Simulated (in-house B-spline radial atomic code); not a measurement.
# Lv⁹¹⁺: excited configurations

Aim: the energies of several excited configurations of Lv⁹¹⁺ above a reference configuration, each from its own self-consistent run.

Method: Dirac-Hartree-Fock, average of configuration, Fermi nucleus, basis-set limit. Code: in-house B-spline radial atomic code version 1.

## 1. What is computed

- element: livermorium (Z = 116)
- charge: +91
- electrons: 25
- configuration: [Ar] 3d7
- Hamiltonian: Dirac-Coulomb
- nucleus: Fermi, rms radius 6.123 fm

Outer shells as boxes (Hund's rule):

[Ar] 3d7
```
[Ar] core
3d [↑↓][↑↓][↑ ][↑ ][↑ ]
```

The boxes draw the filling by Hund's rule, which heavy ions in jj coupling don't follow; these runs average over all states of the configuration.

The configuration is taken from the isoelectronic series, and need not be the lowest at this charge.

The run's settings:

```ini
Z = 116
electrons = 25.0
configuration = [Ar] 3d7
hamiltonian = dirac
method = hf
spin_polarised = False
nucleus = fermi
rms_radius = 6.122588435307758
mass_number = 293
atomic_mass = 293.204583
speed_of_light = 137.035999084
```

From the earlier run of the reference: total energy -42006.772577 hartree. Levels, eight at most:

```csv
orbital,occupation,energy (eV),<r> (bohr)
2s1/2,2,-51995.2,0.03734
2p1/2,2,-51013.2,0.02858
2p3/2,4,-37571.6,0.04253
3s1/2,2,-19296.3,0.09755
3p1/2,2,-18837.3,0.08955
3p3/2,4,-15336.4,0.1121
3d3/2,2.8,-14693.9,0.09497
3d5/2,4.2,-14107.1,0.1010
```

## 2. [Ne] 3s2 3p5 3d7 7f1

Changes to the settings of step 1:

```diff
@@ -2,3 +2,3 @@
 electrons = 25.0
-configuration = [Ar] 3d7
+configuration = [Ne] 3s2 3p5 3d7 7f1
 hamiltonian = dirac
```

From the run's result record (rounded, not every field):

```text
{
  "status": "converged",
  "iterations": 7,
  "energy [hartree]": {"total": -41488.8628546, "kinetic": 65735.8628309, "nuclear": -111023.350918, "coulomb": 4187.50016319, "exact_exchange": -388.874930445},
  "breit [hartree]": {"gaunt": 87.0094, "retardation": -7.894212, "frequency_dependence": -2.730084},
  "qed [hartree]": {"uehling": -39.99648, "wichmann_kroll": 2.567525},
  "recoil [hartree]": 0.04063255,
  "orbitals [hartree, bohr; first row names the columns]": [
    ["name", "occ", "eps", "<r>"],
    ["1s1/2", 2.0, -8104.4478, 0.0091476],
    ["2s1/2", 2.0, -1919.8774, 0.037314],
    ["2p1/2", 2.0, -1884.1639, 0.028576],
    ["2p3/2", 4.0, -1389.418, 0.042523],
    ["3s1/2", 2.0, -715.05472, 0.097325],
    ["3p1/2", 1.6667, -698.95086, 0.089296],
    ["3p3/2", 3.3333, -569.63069, 0.11168],
    ["3d3/2", 2.8, -546.36627, 0.094597],
    ["3d5/2", 4.2, -524.64259, 0.10056],
    ["7f5/2", 0.42857, -88.804843, 0.70977],
    ["7f7/2", 0.57143, -88.212724, 0.71525]
  ],
  "sum_r [bohr^k]": {"-1": 958.375, "1": 2.436053, "2": 0.7545605},
  "energy_minus_base [hartree]": 517.909723
}
```

Run time: 0.38 s. Hardware: 1 thread, shared host.

energy_minus_base is the energy less that of the reference run.

## 3. Run with [Ne] 3s2 3p5 3d7 5d1

Changes to the settings of step 2:

```diff
@@ -2,3 +2,3 @@
 electrons = 25.0
-configuration = [Ne] 3s2 3p5 3d7 7f1
+configuration = [Ne] 3s2 3p5 3d7 5d1
 hamiltonian = dirac
```

From the record:

```text
{
  "status": "converged",
  "iterations": 7,
  "energy [hartree]": {"total": -41581.5503971, "kinetic": 65835.156951, "nuclear": -111257.790645, "coulomb": 4230.39658726, "exact_exchange": -389.31328998},
  "breit [hartree]": {"gaunt": 87.14077, "retardation": -7.920756, "frequency_dependence": -2.731381},
  "qed [hartree]": {"uehling": -39.99446, "wichmann_kroll": 2.5674},
  "recoil [hartree]": 0.04066636,
  "orbitals [hartree, bohr; first row names the columns]": [
    ["name", "occ", "eps", "<r>"],
    ["1s1/2", 2.0, -8102.4129, 0.0091476],
    ["2s1/2", 2.0, -1917.9369, 0.037317],
    ["2p1/2", 2.0, -1882.1889, 0.028578],
    ["2p3/2", 4.0, -1387.5103, 0.042527],
    ["3s1/2", 2.0, -713.40467, 0.097349],
    ["3p1/2", 1.6667, -697.26824, 0.089321],
    ["3p3/2", 3.3333, -568.03427, 0.11172],
    ["3d3/2", 2.8, -544.70815, 0.094632],
    ["3d5/2", 4.2, -523.00933, 0.1006],
    ["5d3/2", 0.4, -183.6706, 0.34191],
    ["5d5/2", 0.6, -179.4793, 0.35095]
  ],
  "sum_r [bohr^k]": {"-1": 960.396, "1": 2.070995, "2": 0.3167339},
  "energy_minus_base [hartree]": 425.22218
}
```

Run time: 0.32 s. Hardware: 1 thread, shared host.

Radial density 4πr²n(r) and radial functions P(r) = rR(r):

```csv
r (bohr),4πr²n,3p3/2,3d5/2,5d5/2
0.000943,87.31,0.0262,0.0001,0.0001
0.00137,120.3,0.0503,0.0004,0.0002
0.00201,158.6,0.0970,0.0013,0.0007
0.00293,193.7,0.1816,0.0036,0.0021
0.00427,215.1,0.3315,0.0102,0.0058
0.00622,212.2,0.5820,0.0279,0.0159
0.00908,187.9,0.9678,0.0747,0.0424
0.0132,171.4,1.4665,0.1887,0.1061
0.0193,193.2,1.9375,0.4513,0.2498
0.0282,220.9,1.9718,0.9768,0.5226
0.0411,187.2,1.0205,1.8298,0.9064
0.0599,150.2,-1.0183,2.8123,1.1398
0.0874,161.9,-2.9611,3.2596,0.6227
0.128,96.55,-2.9793,2.5034,-0.8168
0.186,17.97,-1.3788,1.0806,-1.2997
0.271,1.317,-0.2424,0.1984,0.8241
0.396,4.093,-0.0108,0.0103,2.0341
0.577,0.4162,-0.0001,0.0001,0.6718
0.842,0.001142,0.0000,0.0000,0.0363
1.23,2.046e-08,0.0000,0.0000,0.0002
```

Clear maxima of the radial density (full grid of the record): 0.0052, 0.028, 0.087, 0.40 bohr.

## 4. Configuration [Ar] 3d6 7p1

Changes to the settings of step 3:

```diff
@@ -2,3 +2,3 @@
 electrons = 25.0
-configuration = [Ne] 3s2 3p5 3d7 5d1
+configuration = [Ar] 3d6 7p1
 hamiltonian = dirac
```

From the record:

```text
{
  "status": "converged",
  "iterations": 7,
  "energy [hartree]": {"total": -41575.8780893, "kinetic": 66032.5653036, "nuclear": -111406.591623, "coulomb": 4191.9029543, "exact_exchange": -393.754724684},
  "breit [hartree]": {"gaunt": 87.95653, "retardation": -7.99779, "frequency_dependence": -2.810572},
  "qed [hartree]": {"uehling": -40.0947, "wichmann_kroll": 2.575469},
  "recoil [hartree]": 0.04035499,
  "orbitals [hartree, bohr; first row names the columns]": [
    ["name", "occ", "eps", "<r>"],
    ["1s1/2", 2.0, -8102.2683, 0.009149],
    ["2s1/2", 2.0, -1919.7756, 0.037325],
    ["2p1/2", 2.0, -1883.7963, 0.028568],
    ["2p3/2", 4.0, -1389.5352, 0.042495],
    ["3s1/2", 2.0, -715.76986, 0.097314],
    ["3p1/2", 2.0, -699.11508, 0.089306],
    ["3p3/2", 4.0, -569.64432, 0.11171],
    ["3d3/2", 2.4, -546.98401, 0.094557],
    ["3d5/2", 3.6, -525.2114, 0.10053],
    ["7p1/2", 0.33333, -101.23791, 0.66951],
    ["7p3/2", 0.66667, -93.438886, 0.72647]
  ],
  "sum_r [bohr^k]": {"-1": 961.6811, "1": 2.436471, "2": 0.7426767},
  "energy_minus_base [hartree]": 430.894488
}
```

It took 0.29 s on 1 thread, shared host.

## 5. Run with [Ar] 3d6 7d1

Changes to the settings of step 4:

```diff
@@ -2,3 +2,3 @@
 electrons = 25.0
-configuration = [Ar] 3d6 7p1
+configuration = [Ar] 3d6 7d1
 hamiltonian = dirac
```

From the record:

```text
{
  "status": "converged",
  "iterations": 7,
  "energy [hartree]": {"total": -41570.690477, "kinetic": 66015.9517927, "nuclear": -111384.086477, "coulomb": 4191.15169765, "exact_exchange": -393.707490661},
  "breit [hartree]": {"gaunt": 87.90858, "retardation": -7.992786, "frequency_dependence": -2.805499},
  "qed [hartree]": {"uehling": -40.08902, "wichmann_kroll": 2.575013},
  "recoil [hartree]": 0.04036349,
  "orbitals [hartree, bohr; first row names the columns]": [
    ["name", "occ", "eps", "<r>"],
    ["1s1/2", 2.0, -8102.398, 0.0091489],
    ["2s1/2", 2.0, -1919.8071, 0.037324],
    ["2p1/2", 2.0, -1883.8411, 0.028568],
    ["2p3/2", 4.0, -1389.5566, 0.042495],
    ["3s1/2", 2.0, -715.78461, 0.097315],
    ["3p1/2", 2.0, -699.12676, 0.089308],
    ["3p3/2", 4.0, -569.65918, 0.11171],
    ["3d3/2", 2.4, -546.9994, 0.094557],
    ["3d5/2", 3.6, -525.22733, 0.10053],
    ["7d3/2", 0.4, -91.745133, 0.71807],
    ["7d5/2", 0.6, -90.25488, 0.73063]
  ],
  "sum_r [bohr^k]": {"-1": 961.487, "1": 2.454606, "2": 0.7738097},
  "energy_minus_base [hartree]": 436.0821
}
```

Wall time 0.3 s (1 thread, shared host).

## 6. Run with [Ne] 3s2 3p5 3d7 5s1

Changes to the settings of step 5:

```diff
@@ -2,3 +2,3 @@
 electrons = 25.0
-configuration = [Ar] 3d6 7d1
+configuration = [Ne] 3s2 3p5 3d7 5s1
 hamiltonian = dirac
```

From the record:

```text
{
  "status": "converged",
  "iterations": 7,
  "energy [hartree]": {"total": -41615.4371376, "kinetic": 65956.1949348, "nuclear": -111418.087505, "coulomb": 4236.15093685, "exact_exchange": -389.695504763},
  "breit [hartree]": {"gaunt": 87.26442, "retardation": -7.929008, "frequency_dependence": -2.725315},
  "qed [hartree]": {"uehling": -40.12556, "wichmann_kroll": 2.574876},
  "recoil [hartree]": 0.04084901,
  "orbitals [hartree, bohr; first row names the columns]": [
    ["name", "occ", "eps", "<r>"],
    ["1s1/2", 2.0, -8101.8776, 0.0091478],
    ["2s1/2", 2.0, -1917.7574, 0.037316],
    ["2p1/2", 2.0, -1881.8914, 0.02858],
    ["2p3/2", 4.0, -1387.2981, 0.042528],
    ["3s1/2", 2.0, -713.27849, 0.097335],
    ["3p1/2", 1.6667, -697.08048, 0.08932],
    ["3p3/2", 3.3333, -567.85084, 0.11172],
    ["3d3/2", 2.8, -544.51936, 0.094636],
    ["3d5/2", 4.2, -522.82045, 0.10061],
    ["5s1/2", 1.0, -215.04264, 0.31978]
  ],
  "sum_r [bohr^k]": {"-1": 961.7826, "1": 2.043441, "2": 0.2944758},
  "energy_minus_base [hartree]": 391.33544
}
```

Run time: 0.27 s. Hardware: 1 thread, shared host.

## 7. All configurations in order

| net move | configuration | energy above the reference (eV) | largest <r> (bohr) |
| --- | --- | --- | --- |
| 3p → 5s | [Ne] 3s2 3p5 3d7 5s1 | 10648.8 | 0.320 |
| 3p → 5d | [Ne] 3s2 3p5 3d7 5d1 | 11570.9 | 0.351 |
| 3d → 7p | [Ar] 3d6 7p1 | 11725.2 | 0.726 |
| 3d → 7d | [Ar] 3d6 7d1 | 11866.4 | 0.731 |
| 3p → 7f | [Ne] 3s2 3p5 3d7 7f1 | 14093.0 | 0.715 |

Quantum defects of the promoted electron, δ = n − ζ/√(−2ε) with ζ = 92 and ε its orbital energy in hartree:

| promotion | δ |
| --- | --- |
| 3p → 5s | 0.564 |
| 3p → 5d | 0.167 |
| 3d → 7p | 0.362 |
| 3d → 7d | 0.175 |
| 3p → 7f | 0.084 |

What this shows: The energies run from 10648.8 eV (3p → 5s) to 14093.0 eV (3p → 7f). Of those tabulated, the defect is largest for 5s (0.56) and least for 7f (0.08); at this charge much of the defect is relativistic. Two partly filled shells share a symmetry and can mix in the average, which may lower the energy, for: 3p → 5d; 3d → 7d. These are averages over configurations, without correlation, not spectroscopic levels.
